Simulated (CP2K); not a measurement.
# C10H7I (SMILES Ic1ccc2ccccc2c1) at GFN0-xTB

Aim: the energy difference between two shapes of C10H7I at GFN0-xTB, from 2 runs. 

The calculation is run with CP2K 2026.2.

4 further runs of the same task are left out: 1 that didn't finish, 3 set aside as unsound or not needed.

### 1 The system as given

C10H7I: 18 atoms, total charge 0, spin state singlet. As SMILES, `Ic1ccc2ccccc2c1`. The shape is that of a GFN2-xTB optimisation.

Some bond lengths: I1–C2 2.121 Å, C2–C3 1.402 Å, C3–C4 1.366 Å, C4–C5 1.411 Å, C5–C6 1.410 Å, C6–C7 1.367 Å, C7–C8 1.404 Å, C8–C9 1.367 Å, C5–C10 1.419 Å, C9–C10 1.411 Å, C2–C11 1.364 Å, C10–C11 1.411 Å, C3–H12 1.079 Å, C4–H13 1.081 Å, C6–H14 1.081 Å, C7–H15 1.080 Å. Some angles: I1–C2–C3 118.7°, I1–C2–C11 119.8°, C3–C2–C11 121.6°, C2–C3–C4 119.4°, C3–C4–C5 121.1°, C4–C5–C6 122.2°, C4–C5–C10 118.8°, C6–C5–C10 118.9°, C5–C6–C7 120.7°, C6–C7–C8 120.4°.

### 2 Energy and forces at GFN0-xTB

qs.inp

```
&GLOBAL
  PROJECT qs
  RUN_TYPE ENERGY_FORCE
  PRINT_LEVEL MEDIUM
&END GLOBAL

&FORCE_EVAL
  METHOD QUICKSTEP
  &DFT
    CHARGE 0
    MULTIPLICITY 1
    &QS
      METHOD XTB
      EPS_DEFAULT 1.0E-10
      &XTB
        GFN_TYPE 0
        CHECK_ATOMIC_CHARGES F
      &END XTB
    &END QS
    &POISSON
      PERIODIC NONE
      POISSON_SOLVER ANALYTIC
    &END POISSON
    &SCF
      SCF_GUESS ATOMIC
      EPS_SCF 1.0E-06
      MAX_SCF 150
      ADDED_MOS 2
      &DIAGONALIZATION
        ALGORITHM STANDARD
      &END DIAGONALIZATION
      &MIXING
        METHOD DIRECT_P_MIXING
        ALPHA 0.4
      &END MIXING
    &END SCF
    &PRINT
      &MOMENTS
        PERIODIC F
        REFERENCE COM
        MAX_MOMENT 1
      &END MOMENTS
      &MO ON
        ENERGIES T
        OCCUPATION_NUMBERS T
        NDIGITS 6
        &EACH
          QS_SCF 0
        &END EACH
        ADD_LAST NUMERIC
      &END MO
      &HIRSHFELD OFF
      &END HIRSHFELD
    &END PRINT
  &END DFT
  &SUBSYS
    &CELL
      ABC [angstrom] 22.1 22 19.7
      PERIODIC NONE
    &END CELL
    &COORD
      I      3.019110    -3.358230    -0.413000
      C      1.757400    -1.653190    -0.394370
      C      2.090110    -0.561370    -1.208890
      C      1.286300     0.543180    -1.211980
      C      0.127630     0.603590    -0.409550
      C     -0.718730     1.731400    -0.394170
      C     -1.833910     1.755120     0.395710
      C     -2.152190     0.654530     1.207020
      C     -1.353380    -0.454280     1.214480
      C     -0.196320    -0.509500     0.409460
      C      0.646140    -1.641030     0.397300
      H      2.974860    -0.600370    -1.825490
      H      1.532910     1.390800    -1.835230
      H     -0.467410     2.575560    -1.020140
      H     -2.476970     2.622460     0.404470
      H     -3.036630     0.690910     1.826000
      H     -1.594140    -1.304690     1.835840
      H      0.395220    -2.484900     1.022540
    &END COORD
    &TOPOLOGY
      &CENTER_COORDINATES
      &END CENTER_COORDINATES
    &END TOPOLOGY
  &END SUBSYS
  &PRINT
    &FORCES ON
    &END FORCES
  &END PRINT
&END FORCE_EVAL
```

On the command line:

```sh
$ OMP_NUM_THREADS=1 cp2k.psmp -i qs.inp > qs.out 2>&1
```

The program printed, cut to the lines that bear on the results:

```text
CP2K| version string:                                       CP2K version 2026.2
[...]
 GLOBAL| Method name                                                        CP2K
[...]
 GLOBAL| Run type                                                   ENERGY_FORCE
[...]
                             - Atoms:                                         18
[...]
                             - Spherical basis functions:                     63
[...]
 Number of electrons:                                                         54
[...]
 TB_DIPOLE| Moment [Debye]         -1.18299082       1.70465379      -0.03915718
 TB_DIPOLE| Derivative [a.u.]       0.00000000       0.00000000       0.00000000
[...]
 ENERGY| Total FORCE_EVAL ( QS ) energy [hartree]            -28.420922385707392
 FORCES| Atomic forces [hartree/bohr]
 FORCES|   Atom     x               y               z               |f|
 FORCES|      1  4.88436730E-03 -6.05728008E-03 -2.58057525E-04   7.78551729E-03
 FORCES|      2  2.85205270E-03 -5.81681644E-03  6.83732950E-04   6.51437248E-03
 FORCES|      3 -6.90251259E-03  7.39153132E-03  1.11665587E-03   1.01747892E-02
 FORCES|      4  4.42624666E-04 -3.07382580E-03  1.38285663E-03   3.39950204E-03
 FORCES|      5 -2.65991069E-04 -1.59305906E-03  9.83053546E-04   1.89076247E-03
 FORCES|      6 -1.30666264E-03 -3.50660383E-03  2.70018766E-03   4.61461278E-03
 FORCES|      7  3.27096465E-03 -1.90996568E-03 -9.94370781E-04   3.91611439E-03
 FORCES|      8  2.80006523E-03 -1.97050795E-03 -1.15500489E-03   3.61348905E-03
 FORCES|      9  3.85921102E-04  4.51538050E-03 -2.65008019E-03   5.24981154E-03
 FORCES|     10 -1.48102367E-04  6.03363752E-04 -2.23291182E-04   6.60182612E-04
 FORCES|     11 -3.69419256E-03  8.51635641E-03 -1.57755089E-03   9.41615909E-03
 FORCES|     12  2.77982166E-03 -3.05588273E-04 -1.82436123E-03   3.33902479E-03
 FORCES|     13  3.10100411E-05  2.97852416E-03 -1.62301085E-03   3.39215743E-03
[...]
```

Wall time 0.28 s (1 thread of Arm Neoverse V1, shared host).

### 3 The distorted shape, same level

molecule.inp

```
&GLOBAL
  PROJECT_NAME molecule
  RUN_TYPE ENERGY_FORCE
  PRINT_LEVEL MEDIUM
&END GLOBAL

&FORCE_EVAL
  METHOD QUICKSTEP
  &DFT
    CHARGE 0
    MULTIPLICITY 1
    &QS
      METHOD XTB
      EPS_DEFAULT 1.0E-10
      &XTB
        GFN_TYPE 0
        CHECK_ATOMIC_CHARGES F
      &END XTB
    &END QS
    &POISSON
      PERIODIC NONE
      POISSON_SOLVER ANALYTIC
    &END POISSON
    &SCF
      SCF_GUESS ATOMIC
      EPS_SCF 1.0E-06
      MAX_SCF 150
      ADDED_MOS 2
      &DIAGONALIZATION
        ALGORITHM STANDARD
      &END DIAGONALIZATION
      &MIXING
        METHOD DIRECT_P_MIXING
        ALPHA 0.4
      &END MIXING
    &END SCF
    # extra output
    &PRINT
      &MOMENTS
        PERIODIC F
        REFERENCE COM
        MAX_MOMENT 1
      &END MOMENTS
      &MO ON
        ENERGIES T
        OCCUPATION_NUMBERS T
        NDIGITS 6
        &EACH
          QS_SCF 0
        &END EACH
        ADD_LAST NUMERIC
      &END MO
      &HIRSHFELD OFF
      &END HIRSHFELD
    &END PRINT
  &END DFT
  # structure
  &SUBSYS
    &CELL
      ABC [angstrom] 22.1 21.9 19.7
      PERIODIC NONE
    &END CELL
    &COORD
      I      2.914235    -3.283031    -0.451555
      C      1.770943    -1.680670    -0.343337
      C      2.030263    -0.558622    -1.202801
      C      1.252202     0.561959    -1.250527
      C      0.138278     0.579772    -0.324500
      C     -0.647612     1.793304    -0.456391
      C     -1.710232     1.784474     0.415350
      C     -2.174157     0.641327     1.206031
      C     -1.342345    -0.449480     1.237583
      C     -0.183831    -0.544274     0.443120
      C      0.677416    -1.601222     0.370810
      H      2.978673    -0.629378    -1.846177
      H      1.538939     1.352037    -1.836868
      H     -0.375302     2.506961    -0.987744
      H     -2.429205     2.624663     0.368139
      H     -3.140483     0.606297     1.774421
      H     -1.584277    -1.222763     1.848836
      H      0.309057    -2.464062     1.084596
    &END COORD
    &TOPOLOGY
      &CENTER_COORDINATES
      &END CENTER_COORDINATES
    &END TOPOLOGY
  &END SUBSYS
  # extra output
  &PRINT
    &FORCES ON
    &END FORCES
  &END PRINT
&END FORCE_EVAL
```

On the command line:

```sh
$ OMP_NUM_THREADS=1 cp2k.psmp -i molecule.inp -o molecule.out
```

The program printed, cut to the lines that bear on the results:

```text
CP2K| version string:                                       CP2K version 2026.2
[...]
 GLOBAL| Method name                                                        CP2K
[...]
 GLOBAL| Run type                                                   ENERGY_FORCE
[...]
                             - Atoms:                                         18
[...]
                             - Spherical basis functions:                     63
[...]
 Number of electrons:                                                         54
[...]
 TB_DIPOLE| Moment [Debye]         -0.35239660       0.96604554      -0.15234399
 TB_DIPOLE| Derivative [a.u.]       0.00000000       0.00000000       0.00000000
[...]
 ENERGY| Total FORCE_EVAL ( QS ) energy [hartree]            -28.351934054638775
 FORCES| Atomic forces [hartree/bohr]
 FORCES|   Atom     x               y               z               |f|
 FORCES|      1  4.31845820E-02 -5.79004091E-02 -2.36477962E-03   7.22700331E-02
 FORCES|      2  7.35863058E-03  5.39627167E-02 -4.04597349E-02   6.78462555E-02
 FORCES|      3  3.29856540E-02  2.32964227E-03 -1.99133173E-02   3.86007877E-02
 FORCES|      4 -8.73771858E-03 -6.23419735E-02  5.13489610E-02   8.12378310E-02
 FORCES|      5  1.29493106E-02  3.96644540E-02 -5.09556429E-02   6.58591763E-02
 FORCES|      6 -5.58383134E-02 -1.67476053E-01  1.39818761E-01   2.25200869E-01
 FORCES|      7 -4.06189794E-02  6.04866211E-04  3.95862666E-04   4.06254115E-02
 FORCES|      8  1.92172204E-02  1.38248917E-02 -1.39692516E-02   2.74876187E-02
 FORCES|      9 -1.24611825E-03  4.13008497E-02 -2.47376718E-02   4.81587521E-02
 FORCES|     10 -1.24884626E-02  4.71342662E-02 -6.33991858E-03   4.91710821E-02
 FORCES|     11 -5.85943270E-02 -5.70940149E-02  7.45378002E-02   1.10674773E-01
 FORCES|     12 -2.65522442E-02  2.63388696E-03  1.56679122E-02   3.09425679E-02
 FORCES|     13  5.02472496E-03  3.70058918E-02 -2.48994418E-02   4.48850319E-02
[...]
```

It took 0.28 s on 1 thread of Arm Neoverse V1, shared host.

### 4 Summary of results

At GFN0-xTB:

```
                                                  quantity          value
                                 first shape: total energy   -28.42092 Eh
    first shape: dipole moment (from atomic charges alone)         2.08 D
                                  first shape: HOMO energy      -11.08 eV
                                  first shape: LUMO energy       -8.21 eV
                                first shape: HOMO–LUMO gap        2.87 eV
                            first shape: dispersion energy  -24.00 kJ/mol
                     first shape: largest force on an atom     0.523 eV/Å
                             distorted shape: total energy   -28.35193 Eh
distorted shape: dipole moment (from atomic charges alone)         1.04 D
                              distorted shape: HOMO energy      -11.02 eV
                              distorted shape: LUMO energy       -8.08 eV
                            distorted shape: HOMO–LUMO gap        2.94 eV
                        distorted shape: dispersion energy  -24.05 kJ/mol
                 distorted shape: largest force on an atom    11.580 eV/Å
                    energy change with the atoms displaced       1.877 eV
```

In words: With the atoms displaced the energy rises by 1.88 eV (43 kcal/mol). The first shape isn't relaxed at this level, so the change isn't measured from a minimum. The largest force (first shape) is 0.52 eV/Å: the shape isn't a stationary point for this species at this level. The dipole (first shape) comes from point charges on the atoms alone, without atomic dipoles, so it is partial. The dipole (distorted shape) comes from point charges on the atoms alone, without atomic dipoles, so it is partial.
